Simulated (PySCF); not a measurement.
# Cs²⁺: the SCF solver's settings

The same problem is solved with other solver options, one edit a run.

Computed with PySCF 2.14.0. Level: each script names its method and basis.

### 1 The atom

Cs²⁺: 1 atom, charge 2, spin multiplicity 2.

### 2 Base script

Input file input.py:

```python
from pyscf import gto, scf, mp

mol = gto.M(
    atom='Cs 0 0 0',
    basis='ano-rcc-vdzp',
    charge=2,
    spin=1,
    symmetry=True,
    verbose=4,
)
mf = scf.UHF(mol)
mf = mf.sfx2c1e()
mf.kernel()
mp.MP2(mf, frozen=18).kernel()
mf.dip_moment()
print('orbital energies (hartree):', [e[max(0, n-3):n+3].round(4) for e, n in zip(mf.mo_energy, mol.nelec)])
```

Run with:

```sh
$ python input.py
```

Its log is not repeated here.

It gives: E(SCF) = -7782.112384 Eh, 7 cycles, E(MP2) − E(SCF) = -0.05174 Eh, ⟨S²⟩ = 0.750.

### 3 Convergence threshold 1e-13 hartree

Run 1 changes convergence threshold: default → 1e-13 hartree.

input.py: that of step 2 with these lines changed.

```diff
@@ -12,2 +12,3 @@
 mf = mf.sfx2c1e()
+mf.conv_tol = 1e-13
 mf.kernel()
```

Run with:

```sh
$ python input.py
```

The program printed, cut to the lines that bear on the results:

```text
[lines on the frontier levels of each cycle are left out]
PySCF version 2.14.0

[INPUT] verbose = 4
[INPUT] num. atoms = 1
[INPUT] num. electrons = 53
[INPUT] charge = 2
[INPUT] spin (= nelec alpha-beta = 2S) = 1
[INPUT] symmetry True subgroup None
[INPUT] Mole.unit = angstrom
[INPUT] Symbol           X                Y                Z      unit          X                Y                Z       unit  Magmom
[INPUT]  1 Cs     0.000000000000   0.000000000000   0.000000000000 AA    0.000000000000   0.000000000000   0.000000000000 Bohr   0.0

nuclear repulsion = 0
point group symmetry = SO3
symmetry origin: [0. 0. 0.]
symmetry axis x: [1. 0. 0.]
symmetry axis y: [0. 1. 0.]
symmetry axis z: [0. 0. 1.]
num. orbitals of irrep s+0 = 7
num. orbitals of irrep p-1 = 6
num. orbitals of irrep p+0 = 6
num. orbitals of irrep p+1 = 6
num. orbitals of irrep d-2 = 3
num. orbitals of irrep d-1 = 3
num. orbitals of irrep d+0 = 3
num. orbitals of irrep d+1 = 3
num. orbitals of irrep d+2 = 3
num. orbitals of irrep f-3 = 1
num. orbitals of irrep f-2 = 1
num. orbitals of irrep f-1 = 1
num. orbitals of irrep f+0 = 1
num. orbitals of irrep f+1 = 1
num. orbitals of irrep f+2 = 1
num. orbitals of irrep f+3 = 1
number of shells = 4
number of NR pGTOs = 195
number of NR cGTOs = 47
basis = ano-rcc-vdzp
ecp = {}

******** <class 'pyscf.x2c.sfx2c1e.sfX2C1eSymAdaptedUHF'> ********
method = sfX2C1eSymAdaptedUHF
initial guess = minao
damping factor = 0
level_shift factor = 0
DIIS = <class 'pyscf.scf.diis.CDIIS'>
diis_start_cycle = 1
diis_space = 8
diis_damp = 0
SCF conv_tol = 1e-13
SCF conv_tol_grad = None
SCF max_cycles = 50
direct_scf = True
direct_scf_tol = 1e-13
number electrons alpha = 27  beta = 26

******** <class 'pyscf.x2c.sfx2c1e.SpinFreeX2CHelper'> ********
approx = 1e
xuncontract = 1
Freeze 0 electrons in irreps []
    53 free electrons in irreps s+0 p-1 p+0 p+1 d-2 d-1 d+0 d+1 d+2 f-3 f-2 f-1 f+0 f+1 f+2 f+3
Set gradient conv threshold to 3.16228e-07
init E= -7783.04179059218

cycle= 1 E= -7782.08445634782  delta_E= 0.957  |g|= 0.206  |ddm|= 1.22
cycle= 2 E= -7782.11213143798  delta_E= -0.0277  |g|= 0.031  |ddm|= 0.201
cycle= 3 E= -7782.11237540048  delta_E= -0.000244  |g|= 0.00311  |ddm|= 0.0131
cycle= 4 E= -7782.11238316293  delta_E= -7.76e-06  |g|= 0.000713  |ddm|= 0.00321
cycle= 5 E= -7782.11238368396  delta_E= -5.21e-07  |g|= 0.000114  |ddm|= 0.000924
cycle= 6 E= -7782.11238369753  delta_E= -1.36e-08  |g|= 1.02e-05  |ddm|= 0.000165
cycle= 7 E= -7782.11238369764  delta_E= -1.05e-10  |g|= 1.11e-06  |ddm|= 1.34e-05
cycle= 8 E= -7782.11238369764  delta_E= -9.09e-13  |g|= 4.25e-08  |ddm|= 1.54e-06
cycle= 9 E= -7782.11238369765  delta_E= -5.46e-12  |g|= 2.59e-09  |ddm|= 4.86e-08
cycle= 10 E= -7782.11238369764  delta_E= 2.73e-12  |g|= 1.27e-09  |ddm|= 1.31e-09
[... 10 lines of further cycles left out ...]
cycle= 21 E= -7782.11238369764  delta_E= 4.55e-12  |g|= 1.19e-10  |ddm|= 2.33e-11
cycle= 22 E= -7782.11238369764  delta_E= -5.46e-12  |g|= 1e-10  |ddm|= 2.77e-11
cycle= 23 E= -7782.11238369764  delta_E= 9.09e-13  |g|= 7.82e-11  |ddm|= 3.79e-11
cycle= 24 E= -7782.11238369765  delta_E= -2.73e-12  |g|= 6.12e-11  |ddm|= 2.69e-11
cycle= 25 E= -7782.11238369764  delta_E= 3.64e-12  |g|= 2.85e-11  |ddm|= 4.35e-11
cycle= 26 E= -7782.11238369765  delta_E= -5.46e-12  |g|= 2.33e-11  |ddm|= 5.85e-12
cycle= 27 E= -7782.11238369764  delta_E= 9.09e-12  |g|= 1.92e-11  |ddm|= 4.66e-12
cycle= 28 E= -7782.11238369764  delta_E= -6.37e-12  |g|= 1.56e-11  |ddm|= 4.22e-12
cycle= 29 E= -7782.11238369765  delta_E= -2.73e-12  |g|= 1.25e-11  |ddm|= 3.68e-12
cycle= 30 E= -7782.11238369765  delta_E=    0  |g|= 9.75e-12  |ddm|= 3.31e-12
Extra cycle  E= -7782.11238369765  delta_E= 1.82e-12  |g|= 2.64e-12  |ddm|= 9.1e-12
converged SCF energy = -7782.11238369765  <S^2> = 0.75010235  2S+1 = 2.0001023

******** <class 'pyscf.mp.ump2.UMP2'> ********
nocc = (np.int64(9), np.int64(8)), nmo = (29, 29)
frozen orbitals 18
E(UMP2) = -7782.16411932567  E_corr = -0.0517356280247765
E(SCS-UMP2) = -7782.16331906265  E_corr = -0.0509353649992519
E_corr(same-spin) = -0.0128623714967076
E_corr(oppo-spin) = -0.0388732565280689
Dipole moment(X, Y, Z, Debye): -0.00000,  0.00000,  0.00000
orbital energies (hartree): [array([-1.3019, -1.2424, -1.2424, -0.3182, -0.2665, -0.2665]), array([-1.8055, -1.2121, -1.2121, -0.8169, -0.3143, -0.2524])]
```

Run time: 9.7 s. Hardware: 1 thread, shared host.

This run: E(SCF) = -7782.112384 Eh (no change), 30 cycles, E(MP2) − E(SCF) = -0.05174 Eh, ⟨S²⟩ = 0.750.

### 4 Initial guess atom

Run 2 changes initial guess: minao → atom.

input.py: that of step 2 with these lines changed.

```diff
@@ -12,2 +12,3 @@
 mf = mf.sfx2c1e()
+mf.init_guess = 'atom'
 mf.kernel()
```

Run with:

```sh
$ python input.py
```

The program printed, cut to the lines that bear on the results:

```text
[lines on the frontier levels of each cycle are left out]
[... 42 set-up lines left out, the same as in an earlier log ...]
initial guess = atom
[... 6 set-up lines left out, the same as in an earlier log ...]
SCF conv_tol = 1e-09
[... 11 set-up lines left out, the same as in an earlier log ...]
Set gradient conv threshold to 3.16228e-05
Spherically averaged atomic HF for {'Cs'}
[... 1 set-up line left out, the same as in an earlier log ...]
******** <class 'pyscf.scf.atom_hf.AtomSphAverageRHF'> ********
method = AtomSphAverageRHF
[... 7 set-up lines left out, the same as in an earlier log ...]
SCF conv_tol = 1e-09
[... 4 set-up lines left out, the same as in an earlier log ...]
atom = Cs
Set gradient conv threshold to 3.16228e-05
Initial guess from minao.
init E= -7246.00828315223
cycle= 1 E= -7247.34646722516  delta_E= -1.34  |g|=    0  |ddm|= 1.08
cycle= 2 E= -7247.37160288001  delta_E= -0.0251  |g|=    0  |ddm|= 0.257
cycle= 3 E= -7247.37255548046  delta_E= -0.000953  |g|=    0  |ddm|= 0.0364
cycle= 4 E= -7247.37257970728  delta_E= -2.42e-05  |g|=    0  |ddm|= 0.00807
cycle= 5 E= -7247.37257973543  delta_E= -2.82e-08  |g|=    0  |ddm|= 0.000329
cycle= 6 E= -7247.37257973549  delta_E= -5.91e-11  |g|=    0  |ddm|= 1.7e-05
Extra cycle  E= -7247.37257973549  delta_E= -7.28e-12  |g|=    0  |ddm|= 1.62e-06
Atomic HF for atom  Cs  converged. SCF energy = -7247.37257973549

init E= -7779.39659433851

cycle= 1 E= -7782.09638835924  delta_E= -2.7  |g|= 0.223  |ddm|= 1.43
cycle= 2 E= -7782.11208169076  delta_E= -0.0157  |g|= 0.0257  |ddm|= 0.117
cycle= 3 E= -7782.11237996109  delta_E= -0.000298  |g|= 0.00235  |ddm|= 0.0174
cycle= 4 E= -7782.11238355623  delta_E= -3.6e-06  |g|= 0.000392  |ddm|= 0.00199
cycle= 5 E= -7782.11238368903  delta_E= -1.33e-07  |g|= 8.97e-05  |ddm|= 0.000423
cycle= 6 E= -7782.11238369749  delta_E= -8.46e-09  |g|= 1.23e-05  |ddm|= 0.000122
cycle= 7 E= -7782.11238369764  delta_E= -1.53e-10  |g|= 7.69e-07  |ddm|= 1.75e-05
Extra cycle  E= -7782.11238369764  delta_E= -1.82e-12  |g|= 2.11e-07  |ddm|= 7.48e-07
converged SCF energy = -7782.11238369764  <S^2> = 0.75010235  2S+1 = 2.0001023

******** <class 'pyscf.mp.ump2.UMP2'> ********
nocc = (np.int64(9), np.int64(8)), nmo = (29, 29)
frozen orbitals 18
E(UMP2) = -7782.16411932546  E_corr = -0.051735627812459
E(SCS-UMP2) = -7782.16331906232  E_corr = -0.0509353646782525
E_corr(same-spin) = -0.0128623715731135
E_corr(oppo-spin) = -0.0388732562393455
Dipole moment(X, Y, Z, Debye): -0.00000,  0.00000,  0.00000
orbital energies (hartree): [array([-1.3019, -1.2424, -1.2424, -0.3182, -0.2665, -0.2665]), array([-1.8055, -1.2121, -1.2121, -0.8169, -0.3143, -0.2524])]
```

Run time: 16 s. Hardware: 1 thread, shared host.

This run: E(SCF) = -7782.112384 Eh (no change), 7 cycles, E(MP2) − E(SCF) = -0.05174 Eh, ⟨S²⟩ = 0.750.

### 5 DIIS space off

Run 3 changes DIIS space: default → off.

input.py: that of step 2 with these lines changed.

```diff
@@ -12,2 +12,3 @@
 mf = mf.sfx2c1e()
+mf.diis = False
 mf.kernel()
```

Run with:

```sh
$ python input.py
```

The program printed, cut to the lines that bear on the results:

```text
[lines on the frontier levels of each cycle are left out]
[... 45 set-up lines left out, the same as in an earlier log ...]
DIIS disabled
[... 13 set-up lines left out, the same as in an earlier log ...]
init E= -7783.04179059218

cycle= 1 E= -7782.08445634782  delta_E= 0.957  |g|= 0.206  |ddm|= 1.22
cycle= 2 E= -7782.11213143798  delta_E= -0.0277  |g|= 0.031  |ddm|= 0.201
cycle= 3 E= -7782.11237708113  delta_E= -0.000246  |g|= 0.00285  |ddm|= 0.0139
cycle= 4 E= -7782.11238307873  delta_E= -6e-06  |g|= 0.000789  |ddm|= 0.00267
cycle= 5 E= -7782.11238361565  delta_E= -5.37e-07  |g|= 0.000277  |ddm|= 0.000738
cycle= 6 E= -7782.11238368605  delta_E= -7.04e-08  |g|= 0.000104  |ddm|= 0.000266
cycle= 7 E= -7782.11238369597  delta_E= -9.92e-09  |g|= 3.94e-05  |ddm|= 9.95e-05
cycle= 8 E= -7782.1123836974  delta_E= -1.43e-09  |g|= 1.5e-05  |ddm|= 3.78e-05
cycle= 9 E= -7782.11238369761  delta_E= -2.07e-10  |g|= 5.73e-06  |ddm|= 1.44e-05
Extra cycle  E= -7782.11238369764  delta_E= -3.18e-11  |g|= 2.19e-06  |ddm|= 5.51e-06
converged SCF energy = -7782.11238369764  <S^2> = 0.7501023  2S+1 = 2.0001023

******** <class 'pyscf.mp.ump2.UMP2'> ********
nocc = (np.int64(9), np.int64(8)), nmo = (29, 29)
frozen orbitals 18
E(UMP2) = -7782.164119328  E_corr = -0.0517356303592644
E(SCS-UMP2) = -7782.16331906398  E_corr = -0.0509353663393495
E_corr(same-spin) = -0.012862373182809
E_corr(oppo-spin) = -0.0388732571764554
Dipole moment(X, Y, Z, Debye): -0.00000,  0.00000,  0.00000
orbital energies (hartree): [array([-1.3019, -1.2424, -1.2424, -0.3182, -0.2665, -0.2665]), array([-1.8055, -1.2121, -1.2121, -0.8169, -0.3143, -0.2524])]
```

Run time: 9.2 s. Hardware: 1 thread, shared host.

This run: E(SCF) = -7782.112384 Eh (no change), 9 cycles, E(MP2) − E(SCF) = -0.05174 Eh, ⟨S²⟩ = 0.750.

### 6 DIIS space 20

Run 4 changes DIIS space: default → 20.

input.py: that of step 2 with these lines changed.

```diff
@@ -12,2 +12,3 @@
 mf = mf.sfx2c1e()
+mf.diis_space = 20
 mf.kernel()
```

Run with:

```sh
$ python input.py
```

The program printed, cut to the lines that bear on the results:

```text
[lines on the frontier levels of each cycle are left out]
[... 47 set-up lines left out, the same as in an earlier log ...]
diis_space = 20
[... 14 set-up lines left out, the same as in an earlier log ...]
init E= -7783.04179059218

cycle= 1 E= -7782.08445634782  delta_E= 0.957  |g|= 0.206  |ddm|= 1.22
cycle= 2 E= -7782.11213143798  delta_E= -0.0277  |g|= 0.031  |ddm|= 0.201
cycle= 3 E= -7782.11237540048  delta_E= -0.000244  |g|= 0.00311  |ddm|= 0.0131
cycle= 4 E= -7782.11238316293  delta_E= -7.76e-06  |g|= 0.000713  |ddm|= 0.00321
cycle= 5 E= -7782.11238368396  delta_E= -5.21e-07  |g|= 0.000114  |ddm|= 0.000924
cycle= 6 E= -7782.11238369753  delta_E= -1.36e-08  |g|= 1.02e-05  |ddm|= 0.000165
cycle= 7 E= -7782.11238369764  delta_E= -1.05e-10  |g|= 1.11e-06  |ddm|= 1.34e-05
Extra cycle  E= -7782.11238369764  delta_E= 9.09e-13  |g|= 3.12e-07  |ddm|= 1.13e-06
converged SCF energy = -7782.11238369764  <S^2> = 0.75010234  2S+1 = 2.0001023

******** <class 'pyscf.mp.ump2.UMP2'> ********
nocc = (np.int64(9), np.int64(8)), nmo = (29, 29)
frozen orbitals 18
E(UMP2) = -7782.16411932547  E_corr = -0.0517356278328833
E(SCS-UMP2) = -7782.16331906229  E_corr = -0.0509353646504373
E_corr(same-spin) = -0.0128623716334877
E_corr(oppo-spin) = -0.0388732561993957
Dipole moment(X, Y, Z, Debye): -0.00000,  0.00000,  0.00000
orbital energies (hartree): [array([-1.3019, -1.2424, -1.2424, -0.3182, -0.2665, -0.2665]), array([-1.8055, -1.2121, -1.2121, -0.8169, -0.3143, -0.2524])]
```

Run time: 9.2 s. Hardware: 1 thread, shared host.

Result: E(SCF) = -7782.112384 Eh (no change), 7 cycles, E(MP2) − E(SCF) = -0.05174 Eh, ⟨S²⟩ = 0.750.

### 7 Point-group symmetry off

Run 5 changes point-group symmetry: on → off.

input.py: that of step 2 with these lines changed.

```diff
@@ -7,3 +7,2 @@
     spin=1,
-    symmetry=True,
     verbose=4,
```

Run with:

```sh
$ python input.py
```

The program printed:

```text
[... 7 set-up lines left out, the same as in an earlier log ...]
[INPUT] symmetry False subgroup None
[... 11 set-up lines left out, the same as in an earlier log ...]
******** <class 'pyscf.x2c.sfx2c1e.sfX2C1eUHF'> ********
method = sfX2C1eUHF
[... 18 set-up lines left out, the same as in an earlier log ...]
init E= -7783.04179059218
[... the frontier-level lines of each cycle are left out ...]

cycle= 1 E= -7782.08445634789  delta_E= 0.957  |g|= 0.217  |ddm|= 1.22
cycle= 2 E= -7782.11529799549  delta_E= -0.0308  |g|= 0.0346  |ddm|= 0.208
cycle= 3 E= -7782.11573250239  delta_E= -0.000435  |g|= 0.00573  |ddm|= 0.0187
cycle= 4 E= -7782.1157603625  delta_E= -2.79e-05  |g|= 0.00125  |ddm|= 0.00586
cycle= 5 E= -7782.11576178225  delta_E= -1.42e-06  |g|= 9.65e-05  |ddm|= 0.00154
cycle= 6 E= -7782.11576179058  delta_E= -8.33e-09  |g|= 1.54e-05  |ddm|= 0.000115
cycle= 7 E= -7782.11576179082  delta_E= -2.46e-10  |g|= 2.39e-06  |ddm|= 1.95e-05
Extra cycle  E= -7782.11576179083  delta_E= -5.46e-12  |g|= 8.72e-07  |ddm|= 2.26e-06
converged SCF energy = -7782.11576179083  <S^2> = 0.75285213  2S+1 = 2.0028501

******** <class 'pyscf.mp.ump2.UMP2'> ********
nocc = (np.int64(9), np.int64(8)), nmo = (29, 29)
frozen orbitals 18
E(UMP2) = -7782.16726593502  E_corr = -0.0515041441920313
E(SCS-UMP2) = -7782.16646133173  E_corr = -0.0506995408967311
E_corr(same-spin) = -0.0128139601542767
E_corr(oppo-spin) = -0.0386901840377546
Dipole moment(X, Y, Z, Debye):  0.00000, -0.00000,  0.00000
orbital energies (hartree): [array([-1.3046, -1.2423, -1.2423, -0.3189, -0.2694, -0.2665]), array([-1.806 , -1.2155, -1.2155, -0.8103, -0.3144, -0.2536])]
```

Wall time 9.2 s (1 thread, shared host).

Outcome: E(SCF) = -7782.115762 Eh (-0.0919 eV), 7 cycles, E(MP2) − E(SCF) = -0.05150 Eh, ⟨S²⟩ = 0.753.

### 8 Side by side

| run | E(SCF) (hartree) | from base (eV) | cycles | gap, α spin (eV) | after the SCF |
| --- | --- | --- | --- | --- | --- |
| base | -7782.112384 | 0 | 7 | 25.15 | MP2 correlation -1.408 eV |
| convergence threshold 1e-13 hartree | -7782.112384 | 0.0000 | 30 | 25.15 | MP2 correlation -1.408 eV |
| initial guess atom | -7782.112384 | 0.0000 | 7 | 25.15 | MP2 correlation -1.408 eV |
| DIIS space off | -7782.112384 | 0.0000 | 9 | 25.15 | MP2 correlation -1.408 eV |
| DIIS space 20 | -7782.112384 | 0.0000 | 7 | 25.15 | MP2 correlation -1.408 eV |
| point-group symmetry off | -7782.115762 | -0.0919 | 7 | 25.13 | MP2 correlation -1.401 eV |

Wall time on 1 thread, shared host, start-up included: base 9.3 s; convergence threshold 1e-13 hartree 9.7 s; initial guess atom 16 s; DIIS space off 9.2 s; DIIS space 20 9.2 s; point-group symmetry off 9.2 s.

Distance from each run's final energy (log10 hartree) by cycle:

| run | cycle 1 | cycle 2 | cycle 3 | cycle 5 | cycle 8 | cycle 12 |
| --- | --- | --- | --- | --- | --- | --- |
| base | -1.6 | -3.6 | -5.1 | -7.9 | done | done |
| convergence threshold 1e-13 hartree | -1.6 | -3.6 | -5.1 | -7.9 | -11.0 | -11.0 |
| initial guess atom | -1.8 | -3.5 | -5.4 | -8.1 | done | done |
| DIIS space off | -1.6 | -3.6 | -5.2 | -7.1 | -9.6 | done |
| DIIS space 20 | -1.6 | -3.6 | -5.1 | -7.9 | done | done |
| point-group symmetry off | -1.5 | -3.3 | -4.5 | -8.1 | done | done |

No change of the SCF energy comes from convergence threshold 1e-13 hartree or initial guess atom or DIIS space off or DIIS space 20. With initial guess atom, DIIS space off, DIIS space 20 the path hardly changes: 7 to 9 cycles against 7. The cycles with DIIS space 20 repeat those of the base digit for digit, so the setting never acted.
